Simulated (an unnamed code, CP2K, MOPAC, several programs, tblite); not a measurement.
Energy against volume for BeTe (wurtzite), at fixed shape and fractional coordinates, computed by several methods (PBE and r2SCAN, where shown, with plane waves in the unnamed code); the cell shown is that of r2SCAN. With free coordinates or axes held, a curve is too stiff, and on another method's shape its minimum isn't the method's own volume. The symmetry is P6_3mc (No. 186, hexagonal); a = 3.987 Å, c = 6.581 Å in the conventional setting, 22.65 Å³ an atom. Around Be lie 4 Te at 2.45–2.46 Å; around Te lie 4 Be at 2.45–2.46 Å. These are computed values for a spin-unpolarised cell that may be hypothetical; none is a measurement. Energies count from each curve's lowest point; fits are third-order Birch-Murnaghan.

Space group P6_3mc (No. 186). a = 3.987 Å, b = 3.987 Å, c = 6.581 Å, α = 90.00°, β = 90.00°, γ = 120.00°
```
atom  site  symmetry       x       y       z
  Be    2b       3m.  0.3333  0.6667  0.0007
  Te    2b       3m.  0.3333  0.6667  0.3743
```

Question: PM7 (MOPAC), on the shape of the cell shown, as a cluster of 72 atoms at the zone centre, gives
```tsv
V (Å³/atom)	E (meV/atom)
19.928	114.56
21.287	3.43
22.646	0.00
24.004	70.70
25.363	195.16
```
What equilibrium volume and bulk modulus follow?

Answer: V₀ = 22.01 Å³ an atom and B₀ = 168 GPa.

light PBE (260 eV and a coarse mesh), on the shape of the cell shown:
```tsv
V (Å³/atom)	E (meV/atom)
20.834	27.60
21.740	11.95
22.646	0.00
23.552	1.89
24.457	16.50
25.363	42.97
```
The points scatter about the fit by more than 0.3 meV an atom, since at so low a cutoff the number of plane waves jumps with the volume, so no fit is quoted.

PBE/DZVP (CP2K), on the shape of the cell shown:
```tsv
V (Å³/atom)	E (meV/atom)
19.928	97.72
21.287	34.61
22.646	1.74
24.004	0.00
25.363	59.03
```
The points scatter about the fit by more than 0.3 meV an atom, so no fit is quoted.

GFN2-xTB (tblite), on the shape of the cell shown, as a cluster of 72 atoms at the zone centre:
```
V (Å³/atom)  E (meV/atom)
     19.928        271.52
     21.287        131.87
     22.646         49.01
     24.004          8.59
     25.363          0.00
```
V₀ = 25.11 Å³ an atom and B₀ = 55 GPa. The lowest point lies at an end of the range, so the fit is barely bracketed.

Question: r2SCAN, on the shape of its own relaxed cell, gives
```tsv
V (Å³/atom)	E (meV/atom)
21.287	16.66
21.966	3.96
22.646	0.00
23.325	3.57
24.004	13.62
```
What equilibrium volume and bulk modulus follow?

Answer: V₀ = 22.65 Å³ an atom and B₀ = 59 GPa.

Wall times, where recorded: PBE single point in the unnamed code (6 runs, 4 atoms), 0.97 to 1.4 s each on 2 threads; r2SCAN single point in the unnamed code (5 runs, 4 atoms), 5.3 to 6.2 s each on 2 threads. They ran on Arm Neoverse V1. The times give a sense of scale, and aren't a controlled comparison. The hosts were shared, and the unnamed code was a development build.
